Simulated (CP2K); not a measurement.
# GFN2-xTB run of Si2H4SOF2 (SMILES O[SiH2]S[SiH](F)F)

What is the vertical ionisation energy of Si2H4SOF2 at GFN2-xTB? 

The calculation is run with CP2K 2026.2.

4 further runs of the same task are left out: 1 that didn't finish, 3 set aside as unsound or not needed.

## Step 1: Starting point

Si2H4SOF2: 10 atoms, total charge 0, spin state singlet. SMILES: `O[SiH2]S[SiH](F)F`. Geometry: a rough force-field guess. This is one conformer, not always the lowest.

Bond lengths: O1–Si2 1.684 Å, Si2–S3 2.131 Å, S3–Si4 2.159 Å, Si4–F5 1.633 Å, Si4–F6 1.633 Å, O1–H7 0.995 Å, Si2–H8 1.466 Å, Si2–H9 1.494 Å, Si4–H10 1.476 Å. Some angles: O1–Si2–S3 103.2°, Si2–S3–Si4 89.1°, S3–Si4–F5 110.0°, S3–Si4–F6 108.4°, F5–Si4–F6 108.6°, O1–Si2–H8 108.1°, O1–Si2–H9 108.0°, S3–Si2–H8 112.2°, S3–Si2–H9 111.5°, Si2–O1–H7 112.3°.

## Step 2: A single-point energy at GFN2-xTB

run.inp

```
&GLOBAL
    PROJECT_NAME run
    RUN_TYPE ENERGY
    PRINT_LEVEL MEDIUM
&END GLOBAL
&FORCE_EVAL
    METHOD QUICKSTEP
    &DFT
        CHARGE 0
        MULTIPLICITY 1
        &QS
            METHOD XTB
            EPS_DEFAULT 1.0E-10
            &XTB
                GFN_TYPE TBLITE
                &TBLITE
                    METHOD GFN2
                &END TBLITE
                CHECK_ATOMIC_CHARGES F
            &END XTB
        &END QS
        &POISSON
            PERIODIC NONE
            POISSON_SOLVER ANALYTIC
        &END POISSON
        &SCF
            SCF_GUESS ATOMIC
            EPS_SCF 1.0E-07
            MAX_SCF 150
            ADDED_MOS 4
            &DIAGONALIZATION
                ALGORITHM STANDARD
            &END DIAGONALIZATION
            &MIXING
                METHOD DIRECT_P_MIXING
                ALPHA 0.4
            &END MIXING
            &SMEAR ON
                METHOD FERMI_DIRAC
                ELECTRONIC_TEMPERATURE [K] 300
            &END SMEAR
        &END SCF
        &PRINT
            &MOMENTS
                PERIODIC F
                REFERENCE COM
                MAX_MOMENT 1
            &END MOMENTS
            &MO ON
                ENERGIES T
                OCCUPATION_NUMBERS T
                NDIGITS 6
                &EACH
                    QS_SCF 0
                &END EACH
                ADD_LAST NUMERIC
            &END MO
            &HIRSHFELD OFF
            &END HIRSHFELD
        &END PRINT
    &END DFT
    &SUBSYS
        &CELL
            ABC [angstrom] 13.6 11.2 11.4
            PERIODIC NONE
        &END CELL
        &COORD
            O      4.360450     5.639250     6.260000
            Si     6.017150     5.386750     6.099100
            S      6.593250     6.837350     4.648900
            Si     8.653150     6.260650     4.942600
            F      8.865550     4.702950     4.499600
            F      9.592850     7.204050     3.997800
            H      4.007150     6.271750     5.577900
            H      6.643750     5.627750     7.402200
            H      6.226450     3.995950     5.595900
            H      9.055950     6.457650     6.348400
        &END COORD
    &END SUBSYS
&END FORCE_EVAL
```

The run is started by

```console
$ OMP_NUM_THREADS=1 cp2k.psmp -i run.inp > run.out 2>&1
```

What it wrote (excerpt; [...] marks lines left out):

```text
CP2K| version string:                                       CP2K version 2026.2
[...]
 GLOBAL| Method name                                                        CP2K
[...]
 GLOBAL| Run type                                                         ENERGY
[...]
                             - Atoms:                                         10
[...]
                             - Spherical basis functions:                     43
[...]
 Number of electrons:                                                         38
[...]
  *** SCF run converged in    23 steps ***
[...]
  Fermi energy:                                                -0.24961832937057
[...]
 TB_DIPOLE| Moment [Debye]         -0.76530729      -0.33672197       1.96366971
 TB_DIPOLE| Derivative [a.u.]       0.00000000       0.00000000       0.00000000
[...]
 ENERGY| Total FORCE_EVAL ( QS ) energy [hartree]            -22.495372900672372
[...]
```

Wall time 0.5 s (1 thread of Arm Neoverse N1, shared host); peak memory 0.14 GiB.

## Step 3: The doublet cation at the same level

qs.inp

```
&global
 project qs
 run_type ENERGY
 print_level MEDIUM
&end global

&force_eval
 method Quickstep
 &dft
  charge 1
  multiplicity 2
  uks T
  &qs
   method XTB
   eps_default 1.0E-10
   &xtb
    gfn_type TBLITE
    &tblite
     method GFN2
    &end tblite
    check_atomic_charges F
   &end xtb
  &end qs
  &poisson
   periodic NONE
   poisson_solver ANALYTIC
  &end poisson
  &scf
   scf_guess ATOMIC
   eps_scf 1.0E-07
   max_scf 150
   added_mos 4
   &diagonalization
    algorithm STANDARD
   &end diagonalization
   &mixing
    method DIRECT_P_MIXING
    alpha 0.4
   &end mixing
   &smear ON
    method FERMI_DIRAC
    electronic_temperature [K] 300
   &end smear
  &end scf
  &print
   &moments
    periodic F
    reference COM
    max_moment 1
   &end moments
   &mo ON
    energies T
    occupation_numbers T
    ndigits 6
    &each
     qs_scf 0
    &end each
    add_last NUMERIC
   &end mo
   &hirshfeld OFF
   &end hirshfeld
  &end print
 &end dft
 &subsys
  &cell
   abc 13.6 11.2 11.4
   periodic NONE
  &end cell
  &coord
   O      4.360450     5.639250     6.260000
   Si     6.017150     5.386750     6.099100
   S      6.593250     6.837350     4.648900
   Si     8.653150     6.260650     4.942600
   F      8.865550     4.702950     4.499600
   F      9.592850     7.204050     3.997800
   H      4.007150     6.271750     5.577900
   H      6.643750     5.627750     7.402200
   H      6.226450     3.995950     5.595900
   H      9.055950     6.457650     6.348400
  &end coord
 &end subsys
&end force_eval
```

The run is started by

```console
$ OMP_NUM_THREADS=1 cp2k.psmp -i qs.inp > qs.out 2>&1
```

What it wrote (excerpt; [...] marks lines left out):

```text
CP2K| version string:                                       CP2K version 2026.2
[...]
 GLOBAL| Method name                                                        CP2K
[...]
 GLOBAL| Run type                                                         ENERGY
[...]
                             - Atoms:                                         10
[...]
                             - Spherical basis functions:                     43
[...]
 Number of electrons:                                                         19
[...]
  *** SCF run converged in    29 steps ***
[...]
  Fermi energy:                                                -0.62303190547710
[...]
 TB_DIPOLE| Moment [Debye]         -3.19634148      -0.29054609       3.20563463
 TB_DIPOLE| Derivative [a.u.]       0.00000000       0.00000000       0.00000000
[...]
 ENERGY| Total FORCE_EVAL ( QS ) energy [hartree]            -21.985125660823282
[...]
```

It took 0.6 s on 1 thread of Arm Neoverse N1, shared host; peak memory 0.14 GiB.

## Step 4: What came out

At GFN2-xTB:

| quantity | value |
| --- | --- |
| singlet Si2H4SOF2: total energy | -22.49537 Eh |
| singlet Si2H4SOF2: dipole moment (from atomic charges alone) | 2.13 D |
| singlet Si2H4SOF2: HOMO energy | -10.81 eV |
| singlet Si2H4SOF2: LUMO energy | -5.91 eV |
| singlet Si2H4SOF2: HOMO–LUMO gap | 4.90 eV |
| doublet cation: total energy | -21.98513 Eh |
| doublet cation: HOMO energy (highest over α and β) | -17.12 eV |
| doublet cation: LUMO energy (lowest over α and β) | -16.79 eV |
| vertical ionisation energy (to the doublet cation) | 13.885 eV |

Removing an electron at fixed nuclei costs 13.88 eV (1340 kJ/mol). xTB total energies overstate such differences by several eV unless an empirical shift is taken off; none is applied here. The dipole (singlet Si2H4SOF2) comes from point charges on the atoms alone, without atomic dipoles, so it is partial.
